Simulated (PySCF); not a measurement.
# NEVPT2(3,3)/cc-pVDZ run of CHBCl2N (SMILES [N]=CB(Cl)Cl)

Aim: the vertical doublet–quartet gap of CHBCl2N at NEVPT2(3,3)/cc-pVDZ, from 2 runs. The job is set up through a Python script.

Program for the calculation: PySCF 2.14.0.

3 further runs of the same task are left out: 2 that didn't finish, 1 set aside as unsound or not needed.

### Step 1. The structure to begin with

The species is CHBCl2N (6 atoms), meant as a doublet with charge 0. As SMILES, `[N]=CB(Cl)Cl`. The shape is that of a GFN2-xTB optimisation.

Bond lengths: N1–C2 1.221 Å, C2–B3 1.608 Å, B3–Cl4 1.697 Å, B3–Cl5 1.711 Å, C2–H6 1.102 Å. Angles: N1–C2–B3 125.9°, C2–B3–Cl4 120.5°, C2–B3–Cl5 118.6°, Cl4–B3–Cl5 120.9°, N1–C2–H6 121.0°, B3–C2–H6 113.1°.

### Step 2. The energy at NEVPT2(3,3)/cc-pVDZ

job.py

```python
import numpy
from pyscf import gto, scf, mp, mcscf, mrpt

molecule = gto.M(
    atom=[
    ('N', (-0.555530, -1.024250, 1.493430)),
    ('C', (-0.194990, -0.037930, 0.870280)),
    ('B', (0.149890, 0.011990, -0.699060)),
    ('Cl', (-0.029530, -1.371740, -1.665500)),
    ('Cl', (0.701870, 1.486220, -1.369830)),
    ('H', (-0.071720, 0.935720, 1.370680)),
],
    max_memory=1860,
    spin=1,
    basis='cc-pvdz',
    verbose=3,
)

hf = molecule.ROHF()
hf.conv_tol = 1e-10
hf.kernel()
if not hf.converged:
    hf = hf.newton().run(hf.mo_coeff, hf.mo_occ)

pt = mp.MP2(scf.addons.convert_to_uhf(hf)).run()
noons, natorbs = mcscf.addons.make_natural_orbitals(pt)
print('natural occupations', numpy.round(noons[:40], 4))
cas = mcscf.CASSCF(hf, 3, 3)
cas.fix_spin_(ss=0.75)
cas.natorb = True
cas.kernel(natorbs)
e_pt2 = mrpt.NEVPT(cas).kernel()
e_final = cas.e_tot + e_pt2
print('E = %.10f Eh' % e_final)
```

On the command line:

```bash
OMP_NUM_THREADS=1 python job.py
```

What it wrote:

```text
converged SCF energy = -1036.63746494249
E(UMP2) = -1037.25564222064  E_corr = -0.618177278146709
E(SCS-UMP2) = -1037.2345700311  E_corr = -0.597105088604562
natural occupations [2.     2.     1.9999 1.9999 1.9999 1.9998 1.9998 1.9998 1.9998 1.9998
 1.9998 1.9998 1.9998 1.9886 1.9872 1.9843 1.9737 1.9673 1.9659 1.9646
 1.9642 1.9619 1.9615 1.9576 1.957  1.9345 0.995  0.0541 0.0285 0.0277
 0.0264 0.0232 0.0206 0.0166 0.0152 0.0149 0.0135 0.0129 0.0129 0.0126]
CASSCF energy = -1036.67034785958
CASCI E = -1036.67034785958  E(CI) = -2.90305967960876  S^2 = 0.7500000
Sr    (-1)',   E = -0.00471469009656
Si    (+1)',   E = -0.00256665093810
Sijrs (0)  ,   E = -0.43742738446934
Sijr  (+1) ,   E = -0.02067571076243
Srsi  (-1) ,   E = -0.06580309163239
Srs   (-2) ,   E = -0.00981863604216
Sij   (+2) ,   E = -0.00176573133757
Sir   (0)' ,   E = -0.04911848727445
Nevpt2 Energy = -0.591890382553010
E = -1037.2622382421 Eh
```

Run time: 6.6 s. Hardware: 1 thread of Arm Neoverse V2, shared host; peak memory 0.31 GiB.

### Step 3. The quartet

geometry.xyz

```xyz
6

N     -0.555530    -1.024250     1.493430
C     -0.194990    -0.037930     0.870280
B      0.149890     0.011990    -0.699060
Cl    -0.029530    -1.371740    -1.665500
Cl     0.701870     1.486220    -1.369830
H     -0.071720     0.935720     1.370680
```

job.py

```python
import numpy
from pyscf import gto, scf, mp, mcscf, mrpt

mol = gto.Mole()
mol.atom = 'geometry.xyz'
mol.max_memory = 1860
mol.charge = 0
mol.basis = 'cc-pvdz'
mol.spin = 3
mol.verbose = 3
mol.build()

mf = mol.ROHF()
mf.conv_tol = 1e-10
mf.kernel()
if not mf.converged:
    mf = mf.newton().run(mf.mo_coeff, mf.mo_occ)

pt = mp.MP2(scf.addons.convert_to_uhf(mf)).run()
noons, natorbs = mcscf.addons.make_natural_orbitals(pt)
print('natural occupations', numpy.round(noons[:40], 4))
cas = mcscf.CASSCF(mf, 3, 3)
cas.fix_spin_(ss=3.75)
cas.natorb = True
cas.kernel(natorbs)
e_pt2 = mrpt.NEVPT(cas).kernel()
energy = cas.e_tot + e_pt2
print('E = %.10f Eh' % energy)
```

On the command line:

```bash
OMP_NUM_THREADS=1 python job.py
```

What it wrote:

```text
SCF not converged.
SCF energy = -1036.45623376013
converged SCF energy = -1036.45623376249
E(UMP2) = -1037.04247183644  E_corr = -0.586238073945596
E(SCS-UMP2) = -1037.01714774783  E_corr = -0.56091398534028
natural occupations [2.     2.     1.9999 1.9999 1.9999 1.9998 1.9998 1.9998 1.9998 1.9998
 1.9998 1.9998 1.9998 1.9887 1.9874 1.9824 1.9703 1.9671 1.9655 1.9646
 1.964  1.9638 1.9604 1.9581 1.9565 0.9979 0.9962 0.9947 0.0326 0.0273
 0.0247 0.0236 0.0165 0.0155 0.0154 0.014  0.0133 0.0131 0.0129 0.0126]
CASSCF energy = -1036.45623376192
CASCI E = -1036.45623376192  E(CI) = -2.98258472514499  S^2 = 3.7500000
Sr    (-1)',   E = -0.00000000020354
Si    (+1)',   E = -0.00000000006451
Sijrs (0)  ,   E = -0.43538879604017
Sijr  (+1) ,   E = -0.03604671338336
Srsi  (-1) ,   E = -0.07371262884006
Srs   (-2) ,   E = -0.00935837047025
Sij   (+2) ,   E = -0.00256073410221
Sir   (0)' ,   E = -0.03830365917734
Nevpt2 Energy = -0.595370902281436
E = -1037.0516046642 Eh
```

Run time: 7.2 s. Hardware: 1 thread of Arm Neoverse V2, shared host; peak memory 0.31 GiB.

### Step 4. Outcome

Level: NEVPT2(3,3)/cc-pVDZ.

| quantity | value |
| --- | --- |
| doublet: total energy | -1037.26224 Eh |
| doublet: dipole moment (Hartree–Fock density) | 1.73 D |
| quartet: total energy | -1037.05160 Eh |
| quartet: dipole moment (Hartree–Fock density) | 2.75 D |
| vertical energy of the quartet above the doublet | 5.732 eV |

**Reading.** At this shape the quartet lies 5.73 eV (553 kJ/mol) above the doublet.
